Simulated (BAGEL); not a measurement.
# HF/3-21G (density fitting with qzvpp-jkfit) run of C2H6OSi (SMILES [SiH3]C1CO1)

What is the energy change on altering one bond length of C2H6OSi at HF/3-21G (density fitting with qzvpp-jkfit)? 

Program for the calculation: BAGEL 1.2.2.

5 further runs of the same task are left out: 3 that didn't finish, 2 set aside as unsound or not needed.

### 1 The system as given

C2H6OSi has 10 atoms, charge 0, and is taken as a singlet. As SMILES, `[SiH3]C1CO1`. The coordinates come from a PBE0-D4/def2-TZVP relaxation.

Bond lengths: Si1–C2 1.875 Å, C2–C3 1.468 Å, C2–O4 1.436 Å, C3–O4 1.409 Å, Si1–H5 1.488 Å, Si1–H6 1.486 Å, Si1–H7 1.485 Å, C2–H8 1.091 Å, C3–H9 1.088 Å, C3–H10 1.087 Å. Some angles: Si1–C2–C3 121.2°, Si1–C2–O4 115.4°, C3–C2–O4 58.0°, C2–C3–O4 59.8°, C2–O4–C3 62.1°, Si1–C2–H8 118.4°, C3–C2–H8 115.8°, O4–C2–H8 113.1°, C2–Si1–H5 109.6°, C2–Si1–H6 110.4°.

### 2 A single-point energy at HF/3-21G (density fitting with qzvpp-jkfit)

The input, input.json:

```json
{ "bagel": [

{
  "title": "molecule",
  "basis": "3-21g",
  "df_basis": "qzvpp-jkfit",
  "angstrom": true,
  "geometry": [
    { "atom": "Si", "xyz": [   -0.130500,    1.411500,    0.175700 ] },
    { "atom": "C", "xyz": [   -0.524400,   -0.415500,    0.029200 ] },
    { "atom": "C", "xyz": [    0.516000,   -1.392000,   -0.315700 ] },
    { "atom": "O", "xyz": [    0.085300,   -1.258300,    1.018700 ] },
    { "atom": "H", "xyz": [   -0.545500,    2.111900,   -1.069700 ] },
    { "atom": "H", "xyz": [   -0.858700,    2.007400,    1.325300 ] },
    { "atom": "H", "xyz": [    1.333600,    1.561800,    0.374700 ] },
    { "atom": "H", "xyz": [   -1.547600,   -0.707500,   -0.211100 ] },
    { "atom": "H", "xyz": [    1.529800,   -1.052900,   -0.517400 ] },
    { "atom": "H", "xyz": [    0.225200,   -2.317400,   -0.806900 ] }
  ]
},
{ "title": "hf", "charge": 0 },
{ "title": "print", "file": "orbitals.molden", "orbitals": true }

]}
```

Started as:

```sh
$ BAGEL_NUM_THREADS=1 BAGEL input.json > input.out
```

Standard output:

```text
* using 1 threads per process

  ===============================================================
  ===============================================================

  *** Geometry ***

  { "atom" : "Si", "xyz" : [     -0.246609,      2.667348,      0.332025 ] },
  { "atom" : "C", "xyz" : [     -0.990972,     -0.785181,      0.055180 ] },
  { "atom" : "C", "xyz" : [      0.975099,     -2.630499,     -0.596587 ] },
  { "atom" : "O", "xyz" : [      0.161194,     -2.377842,      1.925064 ] },
  { "atom" : "H", "xyz" : [     -1.030846,      3.990913,     -2.021440 ] },
  { "atom" : "H", "xyz" : [     -1.622708,      3.793436,      2.504454 ] },
  { "atom" : "H", "xyz" : [      2.520139,      2.951374,      0.708080 ] },
  { "atom" : "H", "xyz" : [     -2.924540,     -1.336981,     -0.398921 ] },
  { "atom" : "H", "xyz" : [      2.890903,     -1.989693,     -0.977744 ] },
  { "atom" : "H", "xyz" : [      0.425566,     -4.379251,     -1.524820 ] },

  Number of auxiliary basis functions:      463

  Since a DF basis is specified, we compute 2- and 3-index integrals:
    o Being stored without compression. Storage requirement is 0.010 GB

  Number of basis functions:       52
  Number of electrons      :       40

    * METHOD: MOLECULE                             0.15

  *** RHF ***

  === Nuclear Repulsion ===
   162.3502064422

      * DIIS with orbital gradients will be used.

  === RHF iteration (3-21g) ===
      0       -440.46221962          0.01803387           0.04
      1       -440.52356861          0.01097502           0.04
      2       -440.54517925          0.00185055           0.04
      3       -440.54625330          0.00029432           0.04
      4       -440.54628749          0.00009199           0.04
      5       -440.54629282          0.00002172           0.04
      6       -440.54629316          0.00000661           0.04
      7       -440.54629318          0.00000256           0.04
      8       -440.54629318          0.00000088           0.04
      9       -440.54629319          0.00000027           0.04
     10       -440.54629319          0.00000014           0.04
     11       -440.54629319          0.00000004           0.04
     12       -440.54629319          0.00000001           0.04
     13       -440.54629319          0.00000000           0.04
    * SCF iteration converged.

    * Permanent dipole moment:
           (    0.072425,    -0.119537,     0.944462) a.u.

    * METHOD: HF                                   0.63

    * METHOD: PRINT                                0.00

  ===============================================================
```

Run time: 0.95 s. Hardware: 1 thread of Arm Neoverse V2, shared host; peak memory 0.084 GiB.

### 3 The distorted shape, same level

The input, calc.json:

```json
{ "bagel": [

{
  "title": "molecule",
  "basis": "3-21g",
  "df_basis": "qzvpp-jkfit",
  "angstrom": true,
  "geometry": [
    { "atom": "Si", "xyz": [   -0.021279,    1.322122,    0.003274 ] },
    { "atom": "C", "xyz": [   -0.415179,   -0.504878,   -0.143226 ] },
    { "atom": "C", "xyz": [    0.625221,   -1.481378,   -0.488126 ] },
    { "atom": "O", "xyz": [    0.194521,   -1.347678,    0.846274 ] },
    { "atom": "H", "xyz": [   -0.436279,    2.022522,   -1.242126 ] },
    { "atom": "H", "xyz": [   -0.858700,    2.007400,    1.325300 ] },
    { "atom": "H", "xyz": [    1.442821,    1.472422,    0.202274 ] },
    { "atom": "H", "xyz": [   -1.438379,   -0.796878,   -0.383526 ] },
    { "atom": "H", "xyz": [    1.639021,   -1.142278,   -0.689826 ] },
    { "atom": "H", "xyz": [    0.334421,   -2.406778,   -0.979326 ] }
  ]
},
{ "title": "hf" },
{ "title": "print", "file": "orbitals.molden", "orbitals": true }

]}
```

Started as:

```sh
$ BAGEL_NUM_THREADS=1 BAGEL calc.json > calc.out
```

Standard output:

```text
* using 1 threads per process

  ===============================================================
  ===============================================================

  *** Geometry ***

  { "atom" : "Si", "xyz" : [     -0.040211,      2.498448,      0.006187 ] },
  { "atom" : "C", "xyz" : [     -0.784575,     -0.954081,     -0.270658 ] },
  { "atom" : "C", "xyz" : [      1.181496,     -2.799399,     -0.922424 ] },
  { "atom" : "O", "xyz" : [      0.367591,     -2.546742,      1.599226 ] },
  { "atom" : "H", "xyz" : [     -0.824448,      3.822013,     -2.347278 ] },
  { "atom" : "H", "xyz" : [     -1.622708,      3.793436,      2.504454 ] },
  { "atom" : "H", "xyz" : [      2.726537,      2.782474,      0.382242 ] },
  { "atom" : "H", "xyz" : [     -2.718142,     -1.505881,     -0.724759 ] },
  { "atom" : "H", "xyz" : [      3.097301,     -2.158593,     -1.303582 ] },
  { "atom" : "H", "xyz" : [      0.631964,     -4.548151,     -1.850658 ] },

  Number of auxiliary basis functions:      463

  Since a DF basis is specified, we compute 2- and 3-index integrals:
    o Being stored without compression. Storage requirement is 0.010 GB

  Number of basis functions:       52
  Number of electrons      :       40

    * METHOD: MOLECULE                             0.16

  *** RHF ***

  === Nuclear Repulsion ===
   161.5019757064

      * DIIS with orbital gradients will be used.

  === RHF iteration (3-21g) ===
      0       -440.44918567          0.01803842           0.04
      1       -440.51062308          0.01106614           0.04
      2       -440.53262588          0.00183920           0.04
      3       -440.53369707          0.00029614           0.04
      4       -440.53373161          0.00009265           0.04
      5       -440.53373690          0.00002251           0.04
      6       -440.53373726          0.00000675           0.04
      7       -440.53373728          0.00000258           0.04
      8       -440.53373728          0.00000088           0.04
      9       -440.53373728          0.00000027           0.04
     10       -440.53373728          0.00000014           0.04
     11       -440.53373728          0.00000004           0.04
     12       -440.53373728          0.00000001           0.04
     13       -440.53373728          0.00000000           0.04
    * SCF iteration converged.

    * Permanent dipole moment:
           (   -0.002815,    -0.042025,     1.055248) a.u.

    * METHOD: HF                                   0.62

    * METHOD: PRINT                                0.00

  ===============================================================
```

Run time: 0.95 s. Hardware: 1 thread of Arm Neoverse V2, shared host; peak memory 0.084 GiB.

### 4 Summary of results

Level: HF/3-21G (density fitting with qzvpp-jkfit).

| quantity | value |
| --- | --- |
| first shape: total energy | -440.54629 Eh |
| first shape: dipole moment | 2.43 D |
| first shape: HOMO energy | -11.63 eV |
| first shape: LUMO energy | 4.55 eV |
| first shape: HOMO–LUMO gap | 16.18 eV |
| distorted shape: total energy | -440.53374 Eh |
| distorted shape: dipole moment | 2.68 D |
| distorted shape: HOMO energy | -11.63 eV |
| distorted shape: LUMO energy | 4.37 eV |
| distorted shape: HOMO–LUMO gap | 16.01 eV |
| energy change with the Si1–H6 bond stretched from 1.486 to 1.708 Å | 0.342 eV |

What this shows: With the Si1–H6 bond stretched from 1.486 to 1.708 Å the energy rises by 0.34 eV (33.0 kJ/mol). The first shape isn't relaxed at this level, so the change isn't measured from a minimum.
